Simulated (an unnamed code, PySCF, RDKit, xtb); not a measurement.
# C2H5AlClF: a search for the lowest isomer, part 2 of 2

Given the formula C2H5AlClF and nothing else, which arrangement of the atoms is the most stable in the gas at 298.15 K, and what are its properties?

xtb, the unnamed code and PySCF; isolated molecules. Earlier steps stand in the parts before.

**12. Putting it together**

Energies in kcal/mol from c664a; G adds the thermal terms to the CCSD(T)/def2-SVP + MP2/def2-TZVPP - MP2/def2-SVP energy. The columns left of the relaxed level are at the tight-binding geometries.

```csv
label,SMILES,spin,GFN2-xTB,HF/STO-3G,r2SCAN-D4/def2-SVP,B3LYP/6-31G*,HF/def2-SVP,MP2/def2-SVP,CCSD(T)/def2-SVP + MP2/def2-TZVPP - MP2/def2-SVP,G,share at equilibrium,T1
c664a,C[CH2][Al]([F])[Cl],singlet,0.0,0.0,0.0,0.0,0.0,0.0,0.0,0.0,53.0 %,0.011
c664b,C[CH2][Al]([F])[Cl],singlet,0.0,0.4,0.1,0.0,0.1,0.2,0.2,0.1,47.0 %,0.011
c985d,[F][AlH]1[CH2][CH2][Cl]1 ‡,singlet,27.9,64.9,51.0,47.5,52.3,51.0,47.7,45.7,< 0.1 %,0.012
```

‡ marks the bonded skeleton alone, with all bonds drawn single: no Lewis structure was assigned that passes a check against the bond lengths.

Lowest found: c664a, `C[CH2][Al]([F])[Cl]`, a singlet of point group Cs. Bond lengths: C1–C2 1.540 Å, C2–Al3 1.955 Å, Al3–Cl4 2.114 Å, Al3–F5 1.657 Å, C1–H6 1.097 Å, C1–H7 1.096 Å, C1–H8 1.096 Å, C2–H9 1.100 Å, C2–H10 1.100 Å. Some angles: C1–C2–Al3 116.5°, C2–Al3–Cl4 123.2°, C2–Al3–F5 120.8°, Cl4–Al3–F5 115.9°, C1–C2–H9 110.4°, C1–C2–H10 110.4°, Al3–C2–H9 107.0°, Al3–C2–H10 107.0°, C2–C1–H6 111.1°, C2–C1–H7 111.8°.

```xyz
10

C    -1.4143    0.4683    0.3494
C    -0.0119    0.4769   -0.2871
Al    0.2073    1.5592   -1.9005
Cl   -1.3617    2.6824   -2.7641
F     1.6695    1.6417   -2.6759
H    -1.4379   -0.1637    1.2459
H    -1.7308    1.4737    0.6481
H    -2.1720    0.0848   -0.3427
H     0.7369    0.8268    0.4387
H     0.3003   -0.5465   -0.5418
```

**13. Density, orbitals and dipole (PBE0/def2-TZVPD)**

The input, input.yaml:

```yaml
crystal:
  periodic: [false, false, false]
  atoms:
    - {symbol: C, position_ang: [-1.414302, 0.468333, 0.349430]}
    - {symbol: C, position_ang: [-0.011914, 0.476945, -0.287103]}
    - {symbol: Al, position_ang: [0.207266, 1.559188, -1.900493]}
    - {symbol: Cl, position_ang: [-1.361682, 2.682361, -2.764077]}
    - {symbol: F, position_ang: [1.669536, 1.641654, -2.675942]}
    - {symbol: H, position_ang: [-1.437886, -0.163705, 1.245858]}
    - {symbol: H, position_ang: [-1.730814, 1.473684, 0.648141]}
    - {symbol: H, position_ang: [-2.171951, 0.084797, -0.342673]}
    - {symbol: H, position_ang: [0.736852, 0.826770, 0.438727]}
    - {symbol: H, position_ang: [0.300333, -0.546475, -0.541849]}
basis:
  gaussian: {orbitals: def2-TZVPD}
hamiltonian: {xc: pbe0}
output: {forces: true, orbitals: {seedname: orbitals}}
```

Launch:

```console
dft run input.yaml --threads 1 --pin off --max-ram 2610MiB --events-out events.jsonl --progress --plain --runs-dir runs
```

Output, shortened:

```text
Warning: RAYON_NUM_THREADS=1 ignored (pool sized by the plan → 1); use --threads N
Functional definition: PBE0
  name "PBE0"
[...]
1402 factors; their error is unknown
[...]
mean field -23986.55269652 eV, -881.4895529277 hartree, gradient 2.1e-5 eV, S^2 0.000000; 0 other end points of the search recorded, 0 dependent functions left out
[...]
reference -23986.55274766 eV, -881.4895548071 hartree; 28, 28 occupied and 220, 220 virtual orbitals, 1402 factors
[...]
Atom 5 at    -1.437886    -0.163705     1.245858 Å, force     0.010380     0.071628    -0.105033 eV/Å
Atom 6 at    -1.730814     1.473684     0.648141 Å, force     0.033153    -0.102962    -0.042954 eV/Å
Atom 7 at    -2.171951     0.084797    -0.342673 Å, force     0.081463     0.049915     0.066163 eV/Å
Atom 8 at     0.736852     0.826770     0.438727 Å, force    -0.058271    -0.033832    -0.077424 eV/Å
Atom 9 at     0.300333    -0.546475    -0.541849 Å, force    -0.015655     0.099103     0.018113 eV/Å
Dipole moment:    -0.085165    -0.270747     0.417318 e Å
```

Run time: 19 s. Hardware: 1 thread of Arm Neoverse V1, shared host; peak memory 0.7 GiB.

**14. Frequencies after a tight-binding relaxation (GFN2-xTB)**

The input, start.xyz:

```xyz
10
c664a
C     -1.414302     0.468333     0.349430
C     -0.011914     0.476945    -0.287103
Al     0.207266     1.559188    -1.900493
Cl    -1.361682     2.682361    -2.764077
F      1.669536     1.641654    -2.675942
H     -1.437886    -0.163705     1.245858
H     -1.730814     1.473684     0.648141
H     -2.171951     0.084797    -0.342673
H      0.736852     0.826770     0.438727
H      0.300333    -0.546475    -0.541849
```

Launch:

```console
xtb start.xyz --gfn 2 --ohess tight
```

Output, shortened:

```text
[...]
         ::                     SUMMARY                     ::
         :::::::::::::::::::::::::::::::::::::::::::::::::::::
         :: total energy             -17.325467430911 Eh    ::
         :: gradient norm              0.000323933394 Eh/a0 ::
         :: HOMO-LUMO gap              4.091036344702 eV    ::
         ::.................................................::
         :: SCC energy               -17.455612190012 Eh    ::
         :: -> isotropic ES            0.047219458148 Eh    ::
         :: -> anisotropic ES          0.002448164698 Eh    ::
         :: -> anisotropic XC          0.000375760846 Eh    ::
         :: -> dispersion             -0.005191200712 Eh    ::
         :: repulsion energy           0.130144759101 Eh    ::
         :: add. restraining           0.000000000000 Eh    ::
         :: total charge               0.000000000000 e     ::
         :::::::::::::::::::::::::::::::::::::::::::::::::::::
[...]
          | TOTAL ENERGY              -17.325467430911 Eh   |
          | TOTAL ENTHALPY            -17.249836991164 Eh   |
          | TOTAL FREE ENERGY         -17.291249482096 Eh   |
          | GRADIENT NORM               0.000323913897 Eh/α |
[...]
```

**15. Electronic excitations (TD-PBE0/def2-SVPD)**

An in-house driver calls PySCF's response routines at TD-PBE0/def2-SVPD; it has no typed input.

Output:

```text
coarse grid: 9608 points
cycle   1  E = -880.8663118383  dE =  1.004e-01  |g| = 6.378e-01  |ddm| = 3.564e+00
cycle   2  E = -880.7707729503  dE =  9.554e-02  |g| = 1.002e+00  |ddm| = 1.451e+00
cycle   3  E = -880.9502476229  dE = -1.795e-01  |g| = 9.757e-02  |ddm| = 7.744e-01
cycle   4  E = -880.9523335337  dE = -2.086e-03  |g| = 2.607e-02  |ddm| = 1.345e-01
cycle   5  E = -880.9524894391  dE = -1.559e-04  |g| = 6.284e-03  |ddm| = 2.957e-02
cycle   6  E = -880.9524995356  dE = -1.010e-05  |g| = 1.661e-03  |ddm| = 1.039e-02
cycle   7  E = -880.9525002601  dE = -7.245e-07  |g| = 3.530e-04  |ddm| = 2.416e-03
final grid: 84520 points
cycle   8  E = -881.0551508211  dE = -2.153e-05  |g| = 6.158e-03  |ddm| = 5.154e-02
cycle   9  E = -881.0551446357  dE =  6.185e-06  |g| = 7.909e-03  |ddm| = 1.533e-02
cycle  10  E = -881.0551606330  dE = -1.600e-05  |g| = 6.650e-04  |ddm| = 8.004e-03
cycle  11  E = -881.0551607110  dE = -7.800e-08  |g| = 1.682e-04  |ddm| = 6.734e-04
cycle  12  E = -881.0551607158  dE = -4.814e-09  |g| = 4.175e-05  |ddm| = 2.025e-04
cycle  13  E = -881.0551607162  dE = -3.834e-10  |g| = 1.342e-05  |ddm| = 6.387e-05
converged SCF energy = -881.0551607162

Static polarisability (au): isotropic 61.621, principal 51.462 62.194 71.207

Singlet excitations
state   eV       nm        f      main configurations
  1   6.4746    191.5   0.01300   H->L+1 0.98
  2   6.6435    186.6   0.15766   H->L 0.98
  3   7.2547    170.9   0.00003   H-1->L+1 0.99
  4   7.2751    170.4   0.01513   H-1->L 0.97
  5   7.4261    167.0   0.05216   H-2->L 0.97
  6   7.7298    160.4   0.05004   H-2->L+1 0.91
  7   8.0763    153.5   0.04592   H->L+2 0.96
  8   8.1073    152.9   0.00378   H-3->L 0.98

Triplet excitations (Tamm-Dancoff, eV): 5.9061 5.9263 7.0134
```

The roots found:

```csv
excited state,energy (eV),strength
1,6.475,0.0130
2,6.644,0.1577
3,7.255,0.0000
4,7.275,0.0151
5,7.426,0.0522
6,7.730,0.0500
7,8.076,0.0459
8,8.107,0.0038
```

**16. NMR shieldings (GIAO PBE0/pcSseg-1)**

An in-house driver calls PySCF's response routines at GIAO PBE0/pcSseg-1; it has no typed input.

Output:

```text
coarse grid: 9608 points
cycle   1  E = -881.2164655110  dE =  1.457e-01  |g| = 6.901e-01  |ddm| = 2.749e+00
cycle   2  E = -881.1191954795  dE =  9.727e-02  |g| = 1.072e+00  |ddm| = 1.150e+00
cycle   3  E = -881.3084828158  dE = -1.893e-01  |g| = 9.999e-02  |ddm| = 6.696e-01
cycle   4  E = -881.3105942980  dE = -2.111e-03  |g| = 2.926e-02  |ddm| = 1.029e-01
cycle   5  E = -881.3107553892  dE = -1.611e-04  |g| = 6.410e-03  |ddm| = 2.149e-02
cycle   6  E = -881.3107645812  dE = -9.192e-06  |g| = 2.489e-03  |ddm| = 8.172e-03
final grid: 84520 points
cycle   7  E = -881.3444912128  dE = -2.470e-05  |g| = 8.753e-03  |ddm| = 1.724e-02
cycle   8  E = -881.3444766985  dE =  1.451e-05  |g| = 1.166e-02  |ddm| = 1.555e-02
cycle   9  E = -881.3445104942  dE = -3.380e-05  |g| = 8.195e-04  |ddm| = 8.973e-03
cycle  10  E = -881.3445105772  dE = -8.304e-08  |g| = 3.167e-04  |ddm| = 5.797e-04
cycle  11  E = -881.3445105923  dE = -1.510e-08  |g| = 3.838e-05  |ddm| = 1.770e-04
cycle  12  E = -881.3445105926  dE = -2.303e-10  |g| = 1.729e-05  |ddm| = 4.340e-05
converged SCF energy = -881.3445105926

GIAO shielding tensors (ppm)
atom      isotropic    diamagn.    paramagn.     s11        s22        s33       span
  0 C      175.397     245.363     -69.967    169.353    170.676    186.162     16.809
  1 C      184.106     251.134     -67.029    175.768    178.446    198.103     22.335
  2 Al     410.598     793.216    -382.618    359.141    363.452    509.200    150.059
  3 Cl     936.963    1148.275    -211.312    786.794    935.116   1088.978    302.184
  4 F      307.812     468.803    -160.992    213.639    307.916    401.881    188.243
  5 H       30.112      29.353       0.759     24.847     27.627     37.862     13.016
  6 H       30.391      29.029       1.362     25.938     28.984     36.250     10.312
  7 H       30.392      29.357       1.036     25.945     28.974     36.258     10.313
  8 H       30.943      31.168      -0.225     26.008     29.173     37.648     11.640
  9 H       30.943      31.619      -0.676     26.005     29.175     37.650     11.645
```

Isotropic shieldings, averaged over atoms that the bond graph makes equivalent (absolute, not shifts):

```csv
atoms,shielding (ppm)
C1,175.4
C2,184.1
Al3,410.6
Cl4,937.0
F5,307.8
"H6, H7, H8",30.30
"H9, H10",30.94
```

**17. The cation at the same geometry (PBE0/def2-TZVPD)**

input.yaml: that of step 13 with these lines changed.

```diff
@@ -14,4 +14,9 @@
 basis:
-  gaussian: {orbitals: def2-TZVPD}
-hamiltonian: {xc: pbe0}
-output: {forces: true, orbitals: {seedname: orbitals}}
+  gaussian:
+    orbitals: def2-TZVPD
+total_charge: 1
+magnetization:
+  spin_polarized: true
+  initial_magnetization: 1
+hamiltonian:
+  xc: {name: PBE0}
```

Launch:

```console
dft run input.yaml --threads 1 --pin off --max-ram 2610MiB --events-out events.jsonl --progress --plain --runs-dir runs
```

Output, shortened:

```text
Warning: RAYON_NUM_THREADS=1 ignored (pool sized by the plan → 1); use --threads N
[... 2 set-up lines as earlier in the session ...]
[...]
1402 factors; their error is unknown
[...]
mean field -23976.02747138 eV, -881.1027580381 hartree, gradient 3.1e-5 eV, S^2 0.756285; 4 other end points of the search recorded, 0 dependent functions left out
reference -23976.02751596 eV, -881.1027596765 hartree; 28, 27 occupied and 220, 221 virtual orbitals, 1402 factors
Total energy: -23976.02751596 eV, -881.1027596765 hartree
```

Wall time 46 s (1 thread of Arm Neoverse V1, shared host); peak memory 0.83 GiB.

Difference from the parent: 10.53 eV.

**18. The anion at the same geometry (PBE0/def2-TZVPD)**

The input, input.yaml:

```yaml
basis:
  gaussian: {orbitals: def2-TZVPD}
crystal:
  periodic: [false, false, false]
  atoms:
    - symbol: C
      position_ang: [-1.414302, 0.468333, 0.349430]
    - symbol: C
      position_ang: [-0.011914, 0.476945, -0.287103]
    - symbol: Al
      position_ang: [0.207266, 1.559188, -1.900493]
    - symbol: Cl
      position_ang: [-1.361682, 2.682361, -2.764077]
    - symbol: F
      position_ang: [1.669536, 1.641654, -2.675942]
    - symbol: H
      position_ang: [-1.437886, -0.163705, 1.245858]
    - symbol: H
      position_ang: [-1.730814, 1.473684, 0.648141]
    - symbol: H
      position_ang: [-2.171951, 0.084797, -0.342673]
    - symbol: H
      position_ang: [0.736852, 0.826770, 0.438727]
    - symbol: H
      position_ang: [0.300333, -0.546475, -0.541849]
total_charge: -1
magnetization: {spin_polarized: true, initial_magnetization: 1}
hamiltonian: {xc: pbe0}
scf: {lower_state_search: off}
```

Launch:

```console
dft run input.yaml --threads 1 --pin off --max-ram 2610MiB --events-out events.jsonl --progress --plain --runs-dir runs
```

Output, shortened:

```text
Warning: RAYON_NUM_THREADS=1 ignored (pool sized by the plan → 1); use --threads N
[... 2 set-up lines as earlier in the session ...]
[...]
1402 factors; their error is unknown
[...]
mean field -23986.29900212 eV, -881.4802298305 hartree, gradient 8.9e-6 eV, S^2 0.751181; 0 other end points of the search recorded, 0 dependent functions left out
reference -23986.29904576 eV, -881.4802314341 hartree; 29, 28 occupied and 219, 220 virtual orbitals, 1402 factors
Total energy: -23986.29904576 eV, -881.4802314341 hartree
Checks for a lower state left out: stability, starts, cluster_reference, orbital_swaps, neighbouring_geometries, increment
```

Run time: 19 s. Hardware: 1 thread of Arm Neoverse V1, shared host; peak memory 0.52 GiB.

Parent less the species with the added electron: -0.25 eV. The extra electron isn't bound at this geometry, so the number measures the basis, not the molecule.

**19. The triplet at the same geometry (PBE0/def2-TZVPD)**

The input, input.yaml:

```yaml
crystal:
  periodic: [false, false, false]
  atoms:
    - {symbol: C, position_ang: [-1.414302, 0.468333, 0.349430]}
    - {symbol: C, position_ang: [-0.011914, 0.476945, -0.287103]}
    - {symbol: Al, position_ang: [0.207266, 1.559188, -1.900493]}
    - {symbol: Cl, position_ang: [-1.361682, 2.682361, -2.764077]}
    - {symbol: F, position_ang: [1.669536, 1.641654, -2.675942]}
    - {symbol: H, position_ang: [-1.437886, -0.163705, 1.245858]}
    - {symbol: H, position_ang: [-1.730814, 1.473684, 0.648141]}
    - {symbol: H, position_ang: [-2.171951, 0.084797, -0.342673]}
    - {symbol: H, position_ang: [0.736852, 0.826770, 0.438727]}
    - {symbol: H, position_ang: [0.300333, -0.546475, -0.541849]}
basis:
  gaussian:
    orbitals: def2-TZVPD
magnetization:
  spin_polarized: true
  initial_magnetization: 2
hamiltonian:
  xc: {name: PBE0}
```

Launch:

```console
dft run input.yaml --threads 1 --pin off --max-ram 2610MiB --events-out events.jsonl --progress --plain --runs-dir runs
```

Output, shortened:

```text
Warning: RAYON_NUM_THREADS=1 ignored (pool sized by the plan → 1); use --threads N
[... 2 set-up lines as earlier in the session ...]
[...]
1402 factors; their error is unknown
[...]
mean field -23980.68316774 eV, -881.2738517237 hartree, gradient 5.4e-6 eV, S^2 2.006050; 7 other end points of the search recorded, 0 dependent functions left out
reference -23980.68322297 eV, -881.2738537532 hartree; 29, 27 occupied and 219, 221 virtual orbitals, 1402 factors
Total energy: -23980.68322297 eV, -881.2738537532 hartree
```

Wall time 98 s (1 thread of Arm Neoverse V1, shared host); peak memory 0.59 GiB.

It lies 5.87 eV above the singlet.

**20. Results**

The summary covers parts 1 to 2.

| quantity | value |
| --- | --- |
| lowest structure found | C[CH2][Al]([F])[Cl], singlet, Cs |
| next finalist | C[CH2][Al]([F])[Cl], singlet, 0.1 kcal/mol higher in G |
| share at equilibrium, among the finalists | 53.0 % |
| funnel | 44 starts, 32 minima at GFN2-xTB, 8 screening runs, 3 relaxed, 3 ranked |
| harmonic wavenumbers, lowest and highest (B3LYP/6-31G*) | 24 and 3119 cm⁻¹ |
| rotational constants, same geometry | 0.1076, 0.07366, 0.04444 cm⁻¹ |
| dipole moment (PBE0/def2-TZVPD) | 2.42 D |
| HOMO energy (PBE0/def2-TZVPD) | -8.46 eV |
| LUMO energy (PBE0/def2-TZVPD) | -0.90 eV |
| HOMO–LUMO gap (PBE0/def2-TZVPD) | 7.56 eV |
| lowest excitation (TD-PBE0/def2-SVPD) | 6.47 eV (f = 0.013) |
| strongest of the states computed, same level | 6.64 eV (f = 0.158) |
| lowest triplet excitation, same level, Tamm-Dancoff | 5.91 eV |
| vertical ionisation energy | 10.53 eV |
| vertical electron affinity | -0.25 eV (unbound: the value depends on the basis) |
| vertical triplet less singlet | +5.87 eV |

In words: The search ends on `C[CH2][Al]([F])[Cl]`. The next finalist is drawn with the same bonds. At 0.1 kcal/mol the two aren't resolved. GFN2-xTB, HF/STO-3G, r2SCAN-D4/def2-SVP, B3LYP/6-31G*, HF/def2-SVP and MP2/def2-SVP already put its bonding pattern lowest among the structures in one piece. Lowest found is not proven lowest: the search is finite, and each finalist counts with one conformer. Patterns outside the rules of the enumeration were met only by chance.
